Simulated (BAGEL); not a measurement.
# GeSiH3ClO (SMILES [SiH3][O][Ge][Cl]): a chain of runs

Wanted: a single-point energy (HF/def2-SVP), then the energy (NEVPT2(2,2)/def2-SVP) of GeSiH3ClO. 

Program for the calculation: BAGEL 1.2.2.

2 further runs of the same task are left out: 2 set aside as unsound or not needed.

## (1) The molecule

The species is GeSiH3ClO (7 atoms), meant as a singlet with charge 0. SMILES: `[SiH3][O][Ge][Cl]`. One bond was lengthened or shortened from a relaxed shape.

Bond lengths: Si1–O2 1.407 Å, O2–Ge3 1.768 Å, Ge3–Cl4 2.210 Å, Si1–H5 1.484 Å, Si1–H6 1.484 Å, Si1–H7 1.484 Å. Angles: Si1–O2–Ge3 138.4°, O2–Ge3–Cl4 99.4°, O2–Si1–H5 107.2°, O2–Si1–H6 110.4°, O2–Si1–H7 110.5°, H5–Si1–H6 109.5°, H5–Si1–H7 109.5°, H6–Si1–H7 109.7°.

## (2) The energy at HF/def2-SVP (density fitting with svp-jkfit) (run 1)

Input file hf.json:

```json
{ "bagel": [

{
  "title": "molecule",
  "basis": "svp",
  "df_basis": "svp-jkfit",
  "geometry": [
    { "atom": "Si", "xyz": [  0.41935101,  0.79495487, -1.10387029 ] },
    { "atom": "O", "xyz": [  0.82108600, -1.81319222, -0.78196867 ] },
    { "atom": "Ge", "xyz": [  0.14475302, -4.18744412,  1.46812823 ] },
    { "atom": "Cl", "xyz": [ -1.87423037, -1.88046647,  4.30404022 ] },
    { "atom": "H", "xyz": [  1.57491854,  1.51531847, -3.55503404 ] },
    { "atom": "H", "xyz": [ -2.32698796,  1.36357346, -1.15886132 ] },
    { "atom": "H", "xyz": [  1.64068101,  2.23794974,  0.96840338 ] }
  ]
},
{ "title": "hf" },
{ "title": "print", "file": "orbitals.molden", "orbitals": true }

]}
```

The run is started by

```console
$ BAGEL_NUM_THREADS=1 BAGEL hf.json > hf.out
```

The program printed:

```text
* using 1 threads per process

  ===============================================================
  ===============================================================

  *** Geometry ***

  { "atom" : "Si", "xyz" : [      0.419351,      0.794955,     -1.103870 ] },
  { "atom" : "O", "xyz" : [      0.821086,     -1.813192,     -0.781969 ] },
  { "atom" : "Ge", "xyz" : [      0.144753,     -4.187444,      1.468128 ] },
  { "atom" : "Cl", "xyz" : [     -1.874230,     -1.880466,      4.304040 ] },
  { "atom" : "H", "xyz" : [      1.574919,      1.515318,     -3.555034 ] },
  { "atom" : "H", "xyz" : [     -2.326988,      1.363573,     -1.158861 ] },
  { "atom" : "H", "xyz" : [      1.640681,      2.237950,      0.968403 ] },

  Number of auxiliary basis functions:      653

  Since a DF basis is specified, we compute 2- and 3-index integrals:
    o Being stored without compression. Storage requirement is 0.049 GB

  Number of basis functions:       97
  Number of electrons      :       74

    * METHOD: MOLECULE                             0.98

  *** RHF ***

  === Nuclear Repulsion ===
   431.3379786866

      * DIIS with orbital gradients will be used.

  === RHF iteration (svp) ===
      0      -2899.70445533          0.01476538           0.35
      1      -2899.80965584          0.01165993           0.32
      2      -2899.89226184          0.00102597           0.32
      3      -2899.89389698          0.00033607           0.31
      4      -2899.89407689          0.00008257           0.31
      5      -2899.89409648          0.00002340           0.31
      6      -2899.89409787          0.00000847           0.31
      7      -2899.89409797          0.00000311           0.31
      8      -2899.89409798          0.00000119           0.33
      9      -2899.89409799          0.00000034           0.33
     10      -2899.89409799          0.00000011           0.28
     11      -2899.89409799          0.00000004           0.31
     12      -2899.89409799          0.00000002           0.29
     13      -2899.89409799          0.00000001           0.30
    * SCF iteration converged.

    * Permanent dipole moment:
           (   -0.249223,     1.001425,     0.053786) a.u.

    * METHOD: HF                                   5.08

    * METHOD: PRINT                                0.03

  ===============================================================
```

Wall time 6.6 s (1 thread of Intel Xeon Platinum 8259CL at 2.50GHz (Skylake/Cascade Lake), shared host); peak memory 0.21 GiB.

## (3) A single-point energy at NEVPT2(2,2)/def2-SVP (density fitting with svp-jkfit) (run 2)

Input file input.json:

```json
{ "bagel" : [

{
  "title" : "molecule",
  "basis" : "svp",
  "df_basis" : "svp-jkfit",
  "geometry" : [
    { "atom" : "Si", "xyz" : [     0.41935101,     0.79495487,    -1.10387029 ] },
    { "atom" : "O", "xyz" : [     0.82108600,    -1.81319222,    -0.78196867 ] },
    { "atom" : "Ge", "xyz" : [     0.14475302,    -4.18744412,     1.46812823 ] },
    { "atom" : "Cl", "xyz" : [    -1.87423037,    -1.88046647,     4.30404022 ] },
    { "atom" : "H", "xyz" : [     1.57491854,     1.51531847,    -3.55503404 ] },
    { "atom" : "H", "xyz" : [    -2.32698796,     1.36357346,    -1.15886132 ] },
    { "atom" : "H", "xyz" : [     1.64068101,     2.23794974,     0.96840338 ] }
  ]
},

{
  "title" : "hf"
},

{
  "title" : "nevpt2",
  "nstate" : 1,
  "nact" : 2,
  "nclosed" : 36,
  "active" : [26, 40],
  "maxiter" : 200,
  "natocc" : true,
  "ncore" : 20
},

{
  "title" : "print",
  "file" : "orbitals.molden",
  "orbitals" : true
}

]}
```

The run is started by

```console
$ BAGEL_NUM_THREADS=1 BAGEL input.json > input.out
```

The program printed:

```text
* using 1 threads per process

  ===============================================================
  ===============================================================

  *** Geometry ***

  { "atom" : "Si", "xyz" : [      0.419351,      0.794955,     -1.103870 ] },
  { "atom" : "O", "xyz" : [      0.821086,     -1.813192,     -0.781969 ] },
  { "atom" : "Ge", "xyz" : [      0.144753,     -4.187444,      1.468128 ] },
  { "atom" : "Cl", "xyz" : [     -1.874230,     -1.880466,      4.304040 ] },
  { "atom" : "H", "xyz" : [      1.574919,      1.515318,     -3.555034 ] },
  { "atom" : "H", "xyz" : [     -2.326988,      1.363573,     -1.158861 ] },
  { "atom" : "H", "xyz" : [      1.640681,      2.237950,      0.968403 ] },

  Number of auxiliary basis functions:      653

  Since a DF basis is specified, we compute 2- and 3-index integrals:
    o Being stored without compression. Storage requirement is 0.049 GB

  Number of basis functions:       97
  Number of electrons      :       74

    * METHOD: MOLECULE                             0.75

  *** RHF ***

  === Nuclear Repulsion ===
   431.3379786866

      * DIIS with orbital gradients will be used.

  === RHF iteration (svp) ===
      0      -2899.70445533          0.01476538           0.34
      1      -2899.80965584          0.01165993           0.34
      2      -2899.89226184          0.00102597           0.32
      3      -2899.89389698          0.00033607           0.34
      4      -2899.89407689          0.00008257           0.27
      5      -2899.89409648          0.00002340           0.23
      6      -2899.89409787          0.00000847           0.30
      7      -2899.89409797          0.00000311           0.31
      8      -2899.89409798          0.00000119           0.30
      9      -2899.89409799          0.00000034           0.28
     10      -2899.89409799          0.00000011           0.30
     11      -2899.89409799          0.00000004           0.31
     12      -2899.89409799          0.00000002           0.30
     13      -2899.89409799          0.00000001           0.30
    * SCF iteration converged.

    * Permanent dipole moment:
           (   -0.249223,     1.001425,     0.053786) a.u.

    * METHOD: HF                                   4.89

    * freezing 20 orbitals
  ---------------------------
      CASSCF calculation
  ---------------------------

    ==== Active orbitals : =====
         Orbital 26
         Orbital 40
    ============================

    * nstate   :      1
    * nclosed  :     36
    * nact     :      2
    * nvirt    :     59
  === CASSCF iteration (svp) ===

    * Using the second-order algorithm

      0  0     -2899.89417593     1.93e-05      0.07

      1  0     -2899.89609828     2.46e-04      1.46

      2  0     -2899.90704488     5.11e-04      1.58

      3  0     -2899.90804339     4.43e-04      1.95

      4  0     -2899.90946912     9.25e-05      1.94

      5  0     -2899.90954385     4.98e-05      1.91

      6  0     -2899.90954632     2.36e-05      2.53

      7  0     -2899.90954650     1.05e-05      2.79

      8  0     -2899.90954653     4.45e-06      2.31

      9  0     -2899.90954654     1.86e-06      2.32

     10  0     -2899.90954654     7.76e-07      2.84

     11  0     -2899.90954654     3.23e-07      2.09

     12  0     -2899.90954654     1.34e-07      1.73

     13  0     -2899.90954654     5.57e-08      1.31

     14  0     -2899.90954654     2.32e-08      1.29

     15  0     -2899.90954654     9.62e-09      1.19

    * Second-order optimization converged. *

     guess   0:   closed 1.                   open ..

  === FCI iteration ===

      0  0     -2899.89391786     9.23e-02      0.00
      1  0     -2899.90953431     1.96e-03      0.00
      2  0 *   -2899.90954654     7.18e-16      0.00

     * ci vector, state   0, <S^2> = 0.0000
       2.     0.9964336444
       .2    -0.0843800473

  === DF-NEVPT2 calculation ===

    * 3-index integral transformation done
    * assembly done

      NEVPT2 correlation energy:   -0.5930461188      0.33

          (+0)     -0.4992299021
          (+0)'    -0.0445019371
          (+1)     -0.0076370241
          (+1)'    -0.0000000000
          (+2)     -0.0004399431
          (-1)     -0.0363419451
          (-1)'     0.0000000000
          (-2)     -0.0048953674

      NEVPT2 total energy:       -2900.5025926586

    * METHOD: NEVPT2                              30.64

    * METHOD: PRINT                                0.04

  ===============================================================
```

It took 37 s on 1 thread of Intel Xeon Platinum 8259CL at 2.50GHz (Skylake/Cascade Lake), shared host; peak memory 0.22 GiB.

## (4) Summary of results

| quantity | value |
| --- | --- |
| run 1, HF/def2-SVP: total energy | -2899.89410 Eh |
| run 1, HF/def2-SVP: dipole moment | 2.63 D |
| run 1, HF/def2-SVP: HOMO energy | -10.86 eV |
| run 1, HF/def2-SVP: LUMO energy | 0.16 eV |
| run 1, HF/def2-SVP: HOMO–LUMO gap | 11.02 eV |
| run 2, NEVPT2(2,2)/def2-SVP: total energy | -2900.50259 Eh |
